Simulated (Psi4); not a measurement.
# WO3 (tungsten trioxide): HF/def2-SVPD (core potential), part 2 of 2

Psi4 1.11.

### 3 The distorted shape at the same level

Contents of run.py:

```python
import psi4

psi4.set_memory(1600000000)
psi4.set_num_threads(1)
psi4.set_output_file('o3w.out', False)

m = psi4.geometry("""
0 1
O     -1.26414741     0.98851007     3.14755996
W     -1.50773311    -0.04876060     0.08582569
O      2.02521949    -2.16052388    -0.81995217
O     -1.59428256     2.56888802    -1.82487639
units bohr
symmetry c1
no_reorient
no_com
""")

psi4.set_options({
    'basis': 'def2-SVPD',
    'puream': True,
    'e_convergence': 1e-09,
    'd_convergence': 1e-08,
    'scf_type': 'pk',
})

result, w = psi4.gradient("hf", return_wfn=True)
print('gradient / Eh bohr^-1')
print(result.np.round(6))
print(f'energy = {w.energy():.10f} Eh')
```

Run with:

```console
python run.py
```

o3w.out:

```text
Psi4 1.11 release

gradient() will perform analytic gradient computation.

   => Loading Basis Set <=

    Name: DEF2-SVPD
    Role: ORBITAL
    Keyword: BASIS

    !!!  WARNING: ECP capability is in beta. Please check occupations closely.  !!!

         ---------------------------------------------------------
                                   SCF
                              RHF Reference
                        1 Threads,   1525 MiB Core
         ---------------------------------------------------------

  ==> Geometry <==

    Molecular point group: c1
    Full point group: C1

    Geometry (in Bohr), charge = 0, multiplicity = 1:

       Center              X                  Y                   Z               Mass
    ------------   -----------------  -----------------  -----------------  -----------------
         O           -1.264147410000     0.988510070000     3.147559960000    15.994914619570
         W           -1.507733110000    -0.048760600000     0.085825690000   183.950930920000
         O            2.025219490000    -2.160523880000    -0.819952170000    15.994914619570
         O           -1.594282560000     2.568888020000    -1.824876390000    15.994914619570

  Running in c1 symmetry.

  Rotational constants: A =      0.16748  B =      0.08010  C =      0.07259 [cm^-1]
  Rotational constants: A =   5021.00916  B =   2401.44303  C =   2176.34213 [MHz]
  Nuclear repulsion =  129.105407046011834

  Charge       = 0
  Multiplicity = 1
  Electrons    = 38
  Nalpha       = 19
  Nbeta        = 19

  ==> Algorithm <==

  SCF Algorithm Type is PK.
  DIIS enabled.
  MOM disabled.
  Fractional occupation disabled.
  Guess Type is SAD.
  Energy threshold   = 1.00e-09
  Density threshold  = 1.00e-08
  Integral threshold = 1.00e-12

  ==> Primary Basis <==

  Basis Set: DEF2-SVPD
    Blend: DEF2-SVPD
    Number of shells: 40
    Number of basis functions: 104
    Number of Cartesian functions: 115
    Spherical Harmonics?: true
    Max angular momentum: 3

  Core potential: DEF2-SVPD
    Number of shells: 4
    Number of ECP primitives: 10
    Number of ECP core electrons: 60
    Max angular momentum: 3

  ==> Integral Setup <==

  Using in-core PK algorithm.
   Calculation information:
      Number of atoms:                   4
      Number of AO shells:              40
      Number of primitives:             65
      Number of atomic orbitals:       115
      Number of basis functions:       104

      Integral cutoff                 1.00e-12
      Number of threads:                 1

  Performing in-core PK
  Using 29817060 doubles for integral storage.
  We computed 317278 shell quartets total.
  Whereas there are 336610 unique shell quartets.

  ==> DiskJK: Disk-Based J/K Matrices <==

    J tasked:                  Yes
    K tasked:                  Yes
    wK tasked:                  No
    Memory [MiB]:             1144
    Schwarz Cutoff:          1E-12

  Minimum eigenvalue in the overlap matrix is 1.6840645390E-03.
  Reciprocal condition number of the overlap matrix is 2.7125342240E-04.
    Using symmetric orthogonalization.

  ==> Pre-Iterations <==

  SCF Guess: Superposition of Atomic Densities via on-the-fly atomic UHF (no occupation information).

   -------------------------
    Irrep   Nso     Nmo
   -------------------------
     A        104     104
   -------------------------
    Total     104     104
   -------------------------

  ==> Iterations <==

                        Total Energy        Delta E     RMS |[F,P]|

   @RHF iter SAD:  -288.61625725590989   -2.88616e+02   0.00000e+00
   @RHF iter   1:  -289.63747141024373   -1.02121e+00   1.34716e-02 ADIIS/DIIS
   @RHF iter   2:  -282.80534337514848    6.83213e+00   3.40538e-02 ADIIS/DIIS
   @RHF iter   3:  -290.44472818880990   -7.63938e+00   6.07062e-03 ADIIS/DIIS
   @RHF iter   4:  -290.58251471286826   -1.37787e-01   3.53347e-03 ADIIS/DIIS
   @RHF iter   5:  -290.63961595404646   -5.71012e-02   4.86944e-04 ADIIS/DIIS
   @RHF iter   6:  -290.64326576361793   -3.64981e-03   3.99350e-04 ADIIS/DIIS
   @RHF iter   7:  -290.64608092045643   -2.81516e-03   1.93260e-04 ADIIS/DIIS
   @RHF iter   8:  -290.64735908004252   -1.27816e-03   1.49086e-04 ADIIS/DIIS
   @RHF iter   9:  -290.64820844434382   -8.49364e-04   1.11058e-04 ADIIS/DIIS
   @RHF iter  10:  -290.64868324850869   -4.74804e-04   1.04324e-04 ADIIS/DIIS
   @RHF iter  11:  -290.64894264434901   -2.59396e-04   5.62893e-05 DIIS
   @RHF iter  12:  -290.64902816582224   -8.55215e-05   1.40121e-05 DIIS
   @RHF iter  13:  -290.64903933041916   -1.11646e-05   1.10695e-05 DIIS
   @RHF iter  14:  -290.64904616602456   -6.83561e-06   8.30826e-06 DIIS
   @RHF iter  15:  -290.64904928487920   -3.11885e-06   6.37446e-06 DIIS
   @RHF iter  16:  -290.64905378960873   -4.50473e-06   5.02167e-06 DIIS
   @RHF iter  17:  -290.64905759534116   -3.80573e-06   3.92931e-06 DIIS
   @RHF iter  18:  -290.64905991501126   -2.31967e-06   2.59791e-06 DIIS
   @RHF iter  19:  -290.64906069415991   -7.79149e-07   1.00916e-06 DIIS
   @RHF iter  20:  -290.64906079915278   -1.04993e-07   5.28065e-07 DIIS
   @RHF iter  21:  -290.64906081894259   -1.97898e-08   3.16643e-07 DIIS
   @RHF iter  22:  -290.64906082242481   -3.48223e-09   2.71376e-07 DIIS
   @RHF iter  23:  -290.64906082579444   -3.36962e-09   1.80741e-07 DIIS
   @RHF iter  24:  -290.64906082802599   -2.23156e-09   1.28500e-07 DIIS
   @RHF iter  25:  -290.64906082982344   -1.79745e-09   7.64922e-08 DIIS
   @RHF iter  26:  -290.64906083034481   -5.21368e-10   5.27061e-08 DIIS
   @RHF iter  27:  -290.64906083065415   -3.09342e-10   3.29608e-08 DIIS
   @RHF iter  28:  -290.64906083074834   -9.41895e-11   1.42008e-08 DIIS
   @RHF iter  29:  -290.64906083075846   -1.01181e-11   1.04477e-08 DIIS
   @RHF iter  30:  -290.64906083076545   -6.99174e-12   7.82535e-09 DIIS
  Energy and wave function converged.

  ==> Post-Iterations <==

    Orbital Energies [Eh]
    ---------------------

    Doubly Occupied:

       1A    -20.632344     2A    -20.632327     3A    -20.601587
       4A     -3.630469     5A     -2.130961     6A     -2.119302
       7A     -2.087894     8A     -1.276407     9A     -1.258527
      10A     -1.170421    11A     -0.642919    12A     -0.629453
      13A     -0.579131    14A     -0.578761    15A     -0.554879
      16A     -0.516237    17A     -0.484287    18A     -0.474688
      19A     -0.394269

    Virtual:

      20A     -0.097157    21A     -0.030284    22A      0.020536
      23A      0.042958    24A      0.061018    25A      0.076318
      26A      0.081482    27A      0.093956    28A      0.101368
      29A      0.166542    30A      0.201662    31A      0.201948
      32A      0.208771    33A      0.214928    34A      0.217334
      35A      0.253699    36A      0.280778    37A      0.295348
      38A      0.297469    39A      0.302508    40A      0.327606
      41A      0.333790    42A      0.383597    43A      0.404482
      44A      0.419972    45A      0.440938    46A      0.443581
      47A      0.499800    48A      0.549445    49A      0.550899
      50A      0.568701    51A      0.641717    52A      0.647057
      53A      0.663962    54A      0.665261    55A      0.691541
      56A      0.756465    57A      0.777509    58A      0.783028
      59A      0.796857    60A      0.800352    61A      0.808662
      62A      0.861976    63A      0.890067    64A      0.906089
      65A      1.213079    66A      1.225297    67A      1.253490
      68A      1.255670    69A      1.279441    70A      1.281761
      71A      1.334400    72A      1.450128    73A      1.504075
      74A      1.525115    75A      1.561520    76A      1.577388
      77A      1.584974    78A      1.612744    79A      1.632565
      80A      1.657914    81A      1.726673    82A      1.798958
      83A      1.825988    84A      1.887853    85A      2.053442
      86A      2.147492    87A      2.186746    88A      3.130945
      89A      3.142412    90A      3.146376    91A      3.160497
      92A      3.206531    93A      3.210455    94A      3.219567
      95A      3.230835    96A      3.248484    97A      3.266193
      98A      3.291355    99A      3.339391   100A      3.342422
     101A      3.533884   102A      3.721112   103A     68.673665
     104A    576.309323

    Final Occupation by Irrep:
              A
    DOCC [    19 ]
    NA   [    19 ]
    NB   [    19 ]

  @RHF Final Energy:  -290.64906083076545

   => Energetics <=

    Nuclear Repulsion Energy =            129.1054070460118339
    One-Electron Energy =                -678.7192101671971614
    Two-Electron Energy =                 258.9647422904199061
    Total Energy =                       -290.6490608307654497

Computation Completed

Properties will be evaluated at   0.000000,   0.000000,   0.000000 [a0]

Properties computed using the SCF density matrix

 Multipole Moments:

 ------------------------------------------------------------------------------------
     Multipole            Electronic (a.u.)      Nuclear  (a.u.)        Total (a.u.)
 ------------------------------------------------------------------------------------

 L = 1.  Multiply by 2.5417464519 to convert [e a0] to [Debye]
 Dipole X            :         25.2780542          -27.7739474           -2.4958932
 Dipole Y            :        -11.6049933           10.4923453           -1.1126480
 Dipole Z            :         -5.4110767            5.2234109           -0.1876659
 Magnitude           :                                                    2.7391033

 ------------------------------------------------------------------------------------

	total time  =          3 seconds =       0.05 minutes

         ------------------------------------------------------------
                                   SCF GRAD
         ------------------------------------------------------------

  ==> Geometry <==

    Molecular point group: c1
    Full point group: C1

    Geometry (in Bohr), charge = 0, multiplicity = 1:

       Center              X                  Y                   Z               Mass
    ------------   -----------------  -----------------  -----------------  -----------------
         O           -1.264147410000     0.988510070000     3.147559960000    15.994914619570
         W           -1.507733110000    -0.048760600000     0.085825690000   183.950930920000
         O            2.025219490000    -2.160523880000    -0.819952170000    15.994914619570
         O           -1.594282560000     2.568888020000    -1.824876390000    15.994914619570

  Nuclear repulsion =  129.105407046011834

  ==> Basis Set <==

  Basis Set: DEF2-SVPD
    Blend: DEF2-SVPD
    Number of shells: 40
    Number of basis functions: 104
    Number of Cartesian functions: 115
    Spherical Harmonics?: true
    Max angular momentum: 3

  Core potential: DEF2-SVPD
    Number of shells: 4
    Number of ECP primitives: 10
    Number of ECP core electrons: 60
    Max angular momentum: 3

  ==> DirectJKGrad: Integral-Direct SCF Gradients <==

    Gradient:                    1
    J tasked:                  Yes
    K tasked:                  Yes
    wK tasked:                  No
    Integrals threads:           1
    Schwarz Cutoff:          1E-12

  -Total Gradient:
     Atom            X                  Y                   Z
    ------   -----------------  -----------------  -----------------
       1        0.012369451118     0.021381032601     0.057406303133
       2       -0.147725763730    -0.003176630530     0.008859790507
       3        0.129164885659    -0.069212056370    -0.030576500352
       4        0.006191426953     0.051007654299    -0.035689593287

	total time  =          6 seconds =       0.10 minutes
```

Standard output:

```text
gradient / Eh bohr^-1
[[ 0.012369  0.021381  0.057406]
 [-0.147726 -0.003177  0.00886 ]
 [ 0.129165 -0.069212 -0.030577]
 [ 0.006191  0.051008 -0.03569 ]]
energy = -290.6490608308 Eh
```

Run time: 10 s. Hardware: 1 thread of AMD EPYC 9B14 (Zen 4), shared host; peak memory 0.41 GiB.

### 4 What came out

This closing draws on all 2 parts.

Level: HF/def2-SVPD (core potential).

| quantity | value |
| --- | --- |
| first shape: total energy | -290.78753 Eh |
| first shape: dipole moment | 6.71 D |
| first shape: HOMO energy | -13.10 eV |
| first shape: LUMO energy | -2.40 eV |
| first shape: HOMO–LUMO gap | 10.71 eV |
| first shape: largest force on an atom | 2.748 eV/Å |
| distorted shape: total energy | -290.64906 Eh |
| distorted shape: dipole moment | 6.96 D |
| distorted shape: HOMO energy | -10.73 eV |
| distorted shape: LUMO energy | -2.64 eV |
| distorted shape: HOMO–LUMO gap | 8.08 eV |
| distorted shape: largest force on an atom | 7.698 eV/Å |
| energy change with the W2–O3 bond stretched from 1.716 to 2.230 Å | 3.768 eV |

What this shows: With the W2–O3 bond stretched from 1.716 to 2.230 Å the energy rises by 3.77 eV (364 kJ/mol). The first shape isn't relaxed at this level, so the change isn't measured from a minimum. The largest force (first shape) is 2.75 eV/Å: the shape isn't a stationary point for this species at this level.
